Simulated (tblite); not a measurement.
**C2H7BN2 (SMILES B1NCCN1): a chain of runs**

We compute a geometry optimisation (GFN1-xTB), then the harmonic vibrations, then molecular dynamics (GFN1-xTB), then energy and one-electron properties (GFN1-xTB) of C2H7BN2. 

The calculation is run with tblite 0.8.0.

8 further runs of the same task are left out: 1 that didn't finish, 7 set aside as unsound or not needed.

## Step 1: The structure to begin with

C2H7BN2 has 12 atoms, charge 0, and is taken as a singlet. As SMILES, `B1NCCN1`. The shape is built from the SMILES string. This is one conformer, not always the lowest. The run starts from this shape.

Bond lengths: B1–N2 1.508 Å, N2–C3 1.462 Å, C3–C4 1.540 Å, B1–N5 1.508 Å, C4–N5 1.461 Å, B1–H6 1.181 Å, N2–H7 1.046 Å, C3–H8 1.111 Å, C3–H9 1.115 Å, C4–H10 1.113 Å, C4–H11 1.112 Å, N5–H12 1.046 Å. Some angles: B1–N2–C3 101.8°, N2–B1–N5 114.7°, N2–C3–C4 108.9°, C3–C4–N5 109.1°, B1–N5–C4 101.8°, B1–N2–H7 107.1°, C3–N2–H7 108.7°, N2–B1–H6 122.6°, N5–B1–H6 122.6°, N2–C3–H8 109.6°.

## Step 2: A geometry optimisation at GFN1-xTB (run 1)

job.py reads:

```python
import json
import numpy as np
from ase import Atoms
from rdkit import Chem
from rdkit.Chem import AllChem
from tblite.ase import TBLite
from ase.units import Hartree
from ase.units import Debye
from ase.optimize import LBFGS

m = Chem.AddHs(Chem.MolFromSmiles('B1NCCN1'))
AllChem.EmbedMolecule(m, randomSeed=8458)
AllChem.UFFOptimizeMolecule(m, maxIters=200)
atoms = Atoms([a.GetSymbol() for a in m.GetAtoms()], positions=m.GetConformer().GetPositions())
start = atoms.get_positions()

atoms.calc = TBLite(method="GFN1-xTB", multiplicity=1, accuracy=0.1, verbosity=0)
opt = LBFGS(atoms, trajectory="opt.traj", logfile="-")
done = opt.run(fmax=0.005, steps=500)
print("converged:", done, "after", opt.nsteps, "steps")
print(f"E: {atoms.get_potential_energy() / Hartree:.6f} Eh")
print(f"Dipole: {np.linalg.norm(atoms.get_dipole_moment()) / Debye:.4f} D")
print("Charges:", np.round(atoms.get_charges(), 4))
print("Final positions (angstrom):")
for a in atoms:
    print(f"{a.symbol:<2} {a.x:12.6f} {a.y:12.6f} {a.z:12.6f}")
print(f"largest displacement {np.linalg.norm(atoms.positions - start, axis=1).max():.4f} angstrom")
json.dump(dict(energy=atoms.get_potential_energy(), forces=atoms.get_forces().tolist(), dipole=atoms.get_dipole_moment().tolist(), charges=atoms.get_charges().tolist(),
               symbols=atoms.get_chemical_symbols(), start=start.tolist(), final=atoms.positions.tolist(), success=bool(done)), open("results.json", "w"))
```

Started as:

```bash
python job.py
```

The log of the run:

```text
Step     Time          Energy          fmax
LBFGS:    0 hh:mm:ss     -430.322652        2.799908
LBFGS:    1 hh:mm:ss     -430.546212        1.827707
LBFGS:    2 hh:mm:ss     -430.695527        0.880030
LBFGS:    3 hh:mm:ss     -430.734289        0.622479
LBFGS:    4 hh:mm:ss     -430.767420        0.589433
LBFGS:    5 hh:mm:ss     -430.810171        0.674091
LBFGS:    6 hh:mm:ss     -430.874703        1.115633
LBFGS:    7 hh:mm:ss     -430.933899        0.866469
LBFGS:    8 hh:mm:ss     -430.990946        0.862719
LBFGS:    9 hh:mm:ss     -431.039150        0.705383
LBFGS:   10 hh:mm:ss     -431.075703        0.764033
LBFGS:   11 hh:mm:ss     -431.061232        1.691284
LBFGS:   12 hh:mm:ss     -431.112894        0.325025
LBFGS:   13 hh:mm:ss     -431.124468        0.307448
LBFGS:   14 hh:mm:ss     -431.152559        0.480223
LBFGS:   15 hh:mm:ss     -431.166326        0.423232
LBFGS:   16 hh:mm:ss     -431.192834        0.379724
LBFGS:   17 hh:mm:ss     -431.200815        0.271515
LBFGS:   18 hh:mm:ss     -431.199215        0.714669
LBFGS:   19 hh:mm:ss     -431.212527        0.262695
LBFGS:   20 hh:mm:ss     -431.219475        0.242813
LBFGS:   21 hh:mm:ss     -431.239994        0.350881
LBFGS:   22 hh:mm:ss     -431.243283        0.172704
LBFGS:   23 hh:mm:ss     -431.245918        0.146170
LBFGS:   24 hh:mm:ss     -431.248829        0.162505
LBFGS:   25 hh:mm:ss     -431.251761        0.163680
LBFGS:   26 hh:mm:ss     -431.253597        0.120116
LBFGS:   27 hh:mm:ss     -431.254888        0.100011
LBFGS:   28 hh:mm:ss     -431.256323        0.109893
LBFGS:   29 hh:mm:ss     -431.258320        0.152387
LBFGS:   30 hh:mm:ss     -431.260475        0.167527
LBFGS:   31 hh:mm:ss     -431.262348        0.107540
LBFGS:   32 hh:mm:ss     -431.263631        0.089148
LBFGS:   33 hh:mm:ss     -431.264574        0.096120
LBFGS:   34 hh:mm:ss     -431.265314        0.078354
LBFGS:   35 hh:mm:ss     -431.265740        0.074161
LBFGS:   36 hh:mm:ss     -431.266045        0.069844
LBFGS:   37 hh:mm:ss     -431.266326        0.052790
LBFGS:   38 hh:mm:ss     -431.266790        0.052875
LBFGS:   39 hh:mm:ss     -431.267135        0.062891
LBFGS:   40 hh:mm:ss     -431.267716        0.064737
LBFGS:   41 hh:mm:ss     -431.268370        0.079525
LBFGS:   42 hh:mm:ss     -431.269244        0.085477
LBFGS:   43 hh:mm:ss     -431.270158        0.080558
LBFGS:   44 hh:mm:ss     -431.271091        0.084760
LBFGS:   45 hh:mm:ss     -431.272080        0.082496
LBFGS:   46 hh:mm:ss     -431.273116        0.087523
LBFGS:   47 hh:mm:ss     -431.273983        0.077729
LBFGS:   48 hh:mm:ss     -431.274614        0.071248
LBFGS:   49 hh:mm:ss     -431.275101        0.071500
LBFGS:   50 hh:mm:ss     -431.275549        0.087001
LBFGS:   51 hh:mm:ss     -431.275976        0.075150
LBFGS:   52 hh:mm:ss     -431.276309        0.059590
LBFGS:   53 hh:mm:ss     -431.276528        0.047047
LBFGS:   54 hh:mm:ss     -431.276658        0.034058
LBFGS:   55 hh:mm:ss     -431.276727        0.018148
LBFGS:   56 hh:mm:ss     -431.276762        0.011584
LBFGS:   57 hh:mm:ss     -431.276780        0.015172
LBFGS:   58 hh:mm:ss     -431.276795        0.016027
LBFGS:   59 hh:mm:ss     -431.276812        0.015578
LBFGS:   60 hh:mm:ss     -431.276838        0.018762
LBFGS:   61 hh:mm:ss     -431.276870        0.019287
LBFGS:   62 hh:mm:ss     -431.276906        0.013795
LBFGS:   63 hh:mm:ss     -431.276933        0.011571
LBFGS:   64 hh:mm:ss     -431.276947        0.010011
LBFGS:   65 hh:mm:ss     -431.276954        0.008856
LBFGS:   66 hh:mm:ss     -431.276958        0.004652
converged: True after 66 steps
E: -15.849136 Eh
Dipole: 1.5092 D
Charges: [ 0.3154 -0.4244  0.0907  0.0907 -0.4245 -0.1009  0.2022  0.0121  0.0121
  0.0121  0.0122  0.2022]
Final positions (angstrom):
B      0.193156     1.305053     0.577277
N      1.041806     0.659071    -0.348959
C      0.544060    -0.657049    -0.724931
C     -0.762109    -0.816472     0.073227
N     -0.881362     0.423218     0.828611
H      0.351223     2.371750     1.048560
H      1.901176     0.965302    -0.766173
H      0.363467    -0.709470    -1.807287
H      1.272381    -1.437053    -0.464087
H     -0.716455    -1.680467     0.750189
H     -1.626263    -0.950182    -0.591810
H     -1.681080     0.526299     1.425384
largest displacement 1.0478 angstrom
```

Wall time 0.72 s (1 thread of Intel Xeon 6975P-C (Granite Rapids), shared host); peak memory 0.14 GiB.

Step by step:

```
step  energy from the first frame kept (eV)  largest force (eV/Å)
   0                                 0.0000                2.7999
   3                                -0.4116                0.6225
   6                                -0.5521                1.1156
   9                                -0.7165                0.7054
  12                                -0.7902                0.3250
  15                                -0.8437                0.4232
  18                                -0.8766                0.7147
  21                                -0.9173                0.3509
  24                                -0.9262                0.1625
  27                                -0.9322                0.1000
  30                                -0.9378                0.1675
  33                                -0.9419                0.0961
  36                                -0.9434                0.0698
  39                                -0.9445                0.0629
  42                                -0.9466                0.0855
  45                                -0.9494                0.0825
  48                                -0.9520                0.0712
  51                                -0.9533                0.0752
  54                                -0.9540                0.0341
  57                                -0.9541                0.0152
  60                                -0.9542                0.0188
  63                                -0.9543                0.0116
  66                                -0.9543                0.0046
```

After the run. Bond lengths: B1–N2 1.413 Å, N2–C3 1.456 Å, C3–C4 1.539 Å, B1–N5 1.413 Å, C4–N5 1.457 Å, B1–H6 1.177 Å, N2–H7 1.003 Å, C3–H8 1.099 Å, C3–H9 1.099 Å, C4–H10 1.099 Å, C4–H11 1.099 Å, N5–H12 1.003 Å. Some angles: B1–N2–C3 112.2°, N2–B1–N5 106.7°, N2–C3–C4 104.5°, C3–C4–N5 104.5°, B1–N5–C4 112.1°, B1–N2–H7 130.4°, C3–N2–H7 117.5°, N2–B1–H6 126.6°, N5–B1–H6 126.6°, N2–C3–H8 110.7°.

## Step 3: The harmonic vibrations at GFN1-xTB (run 2)

geom.xyz reads:

```xyz
12

B      0.193156     1.305053     0.577277
N      1.041806     0.659071    -0.348959
C      0.544060    -0.657049    -0.724931
C     -0.762109    -0.816472     0.073227
N     -0.881362     0.423218     0.828611
H      0.351223     2.371750     1.048560
H      1.901176     0.965302    -0.766173
H      0.363467    -0.709470    -1.807287
H      1.272381    -1.437053    -0.464087
H     -0.716455    -1.680467     0.750189
H     -1.626263    -0.950182    -0.591810
H     -1.681080     0.526299     1.425384
```

run.py reads:

```python
import json
import numpy as np
from ase.io import read
from tblite.ase import TBLite
from ase.units import kJ, mol as mol_
from ase.units import Debye
from ase.vibrations import Infrared
from ase.thermochemistry import IdealGasThermo

atoms = read("geom.xyz")
start = atoms.get_positions()

atoms.calc = TBLite(method="GFN1-xTB", multiplicity=1, accuracy=0.1, verbosity=0)
print(f"E: {atoms.get_potential_energy() / (kJ / mol_):.6f} kJ/mol")
print(f"Dipole: {np.linalg.norm(atoms.get_dipole_moment()) / Debye:.4f} D")
print("Charges:", np.round(atoms.get_charges(), 4))
vib = Infrared(atoms, delta=0.01, nfree=2)
vib.run()
vib.summary()
nvib = 3 * len(atoms) - 6
keep = np.sort(np.argsort(np.abs(vib.get_energies()))[-nvib:])  # drop translations and rotations, keep imaginary modes
hnu = vib.get_energies()[keep]
thermo = IdealGasThermo(vib_energies=hnu, potentialenergy=atoms.get_potential_energy(), atoms=atoms, geometry="nonlinear",
                        symmetrynumber=2, spin=0.0, ignore_imag_modes=True)
G = thermo.get_gibbs_energy(temperature=373.15, pressure=100000.0)
H, S = thermo.get_enthalpy(373.15, verbose=False), thermo.get_entropy(373.15, 100000.0, verbose=False)
json.dump(dict(energy=atoms.get_potential_energy(), forces=atoms.get_forces().tolist(), dipole=atoms.get_dipole_moment().tolist(), charges=atoms.get_charges().tolist(),
               symbols=atoms.get_chemical_symbols(), start=start.tolist(), final=atoms.positions.tolist(), hnu=[[e.real, e.imag] for e in hnu], G=G, H=H, S=S, zpe=thermo.get_ZPE_correction(), intensities=vib.intensities[keep].tolist()), open("results.json", "w"))
```

Started as:

```bash
python run.py
```

The log of the run:

```text
E: -41611.900877 kJ/mol
Dipole: 1.5092 D
Charges: [ 0.3154 -0.4244  0.0907  0.0907 -0.4245 -0.1009  0.2022  0.0121  0.0121
  0.0121  0.0122  0.2022]
-------------------------------------
 Mode    Frequency        Intensity
  #    meV     cm^-1   (D/Å)^2 amu^-1
-------------------------------------
  0    1.2i      9.8i     0.0063
  1    0.5i      4.3i     0.0258
  2    0.1i      1.1i     0.0112
  3    0.0       0.0      0.0000
  4    0.0       0.1      0.0000
  5    0.1       1.0      0.0089
  6   13.4     107.9      0.0000
  7   30.8     248.2      5.0333
  8   42.8     345.2      0.0000
  9   54.4     439.1      3.0258
 10   82.8     667.4      0.0105
 11   91.4     737.0      0.1002
 12   93.8     756.3      1.1906
 13  103.9     838.1      0.0223
 14  111.9     902.6      0.0883
 15  118.8     958.4      0.0843
 16  127.4    1027.5      0.2321
 17  130.0    1048.7      0.5529
 18  135.4    1092.0      0.0000
 19  138.8    1119.1      0.0829
 20  146.8    1184.0      0.1504
 21  150.4    1213.0      2.2388
 22  151.0    1218.0      0.0000
 23  154.9    1249.0      1.7875
 24  157.3    1268.9      1.7413
 25  173.2    1397.2      3.9486
 26  174.3    1405.9      2.4283
 27  183.5    1479.8      0.1452
 28  184.7    1489.3      0.0327
 29  325.6    2626.4      3.5652
 30  367.3    2962.6      0.0065
 31  367.5    2964.3      0.7166
 32  368.6    2973.3      1.2467
 33  369.3    2979.0      1.8507
 34  442.7    3570.6      0.2903
 35  443.1    3574.0      0.0123
-------------------------------------
Zero-point energy: 2.718 eV
Static dipole moment: 1.509 D
Maximum force on atom in `equilibrium`: 0.0046 eV/Å

Enthalpy components at T = 373.15 K:
===============================
Enthalpy components at T = 373.15 K:
===============================
E_pot               -431.277 eV
E_ZPE                  2.718 eV
Cv_trans (0->T)        0.048 eV
Cv_rot (0->T)          0.048 eV
Cv_vib (0->T)          0.120 eV
-------------------------------
U                   -428.343 eV
===============================
(C_v -> C_p)           0.032 eV
-------------------------------
H                   -428.311 eV
===============================

Entropy components at T = 373.15 K and P = 100000.0 Pa:
=================================================
{"":15s}{"S":13s}     {"T*S:13s}
S_trans (1 bar)    0.0017255 eV/K        0.644 eV
S_rot              0.0010421 eV/K        0.389 eV
S_elec             0.0000000 eV/K        0.000 eV
S_vib              0.0005356 eV/K        0.200 eV
S (1 bar -> P)    -0.0000000 eV/K       -0.000 eV
-------------------------------------------------
S                  0.0033033 eV/K        1.233 eV
=================================================

Free energy components at T = 373.15 K and P = 100000.0 Pa:
=======================
    H       -428.311 eV
 -T*S         -1.233 eV
-----------------------
    G       -429.543 eV
=======================
```

Wall time 0.84 s (1 thread of Intel Xeon 6975P-C (Granite Rapids), shared host).

(Part 1 of 2 ends here.)
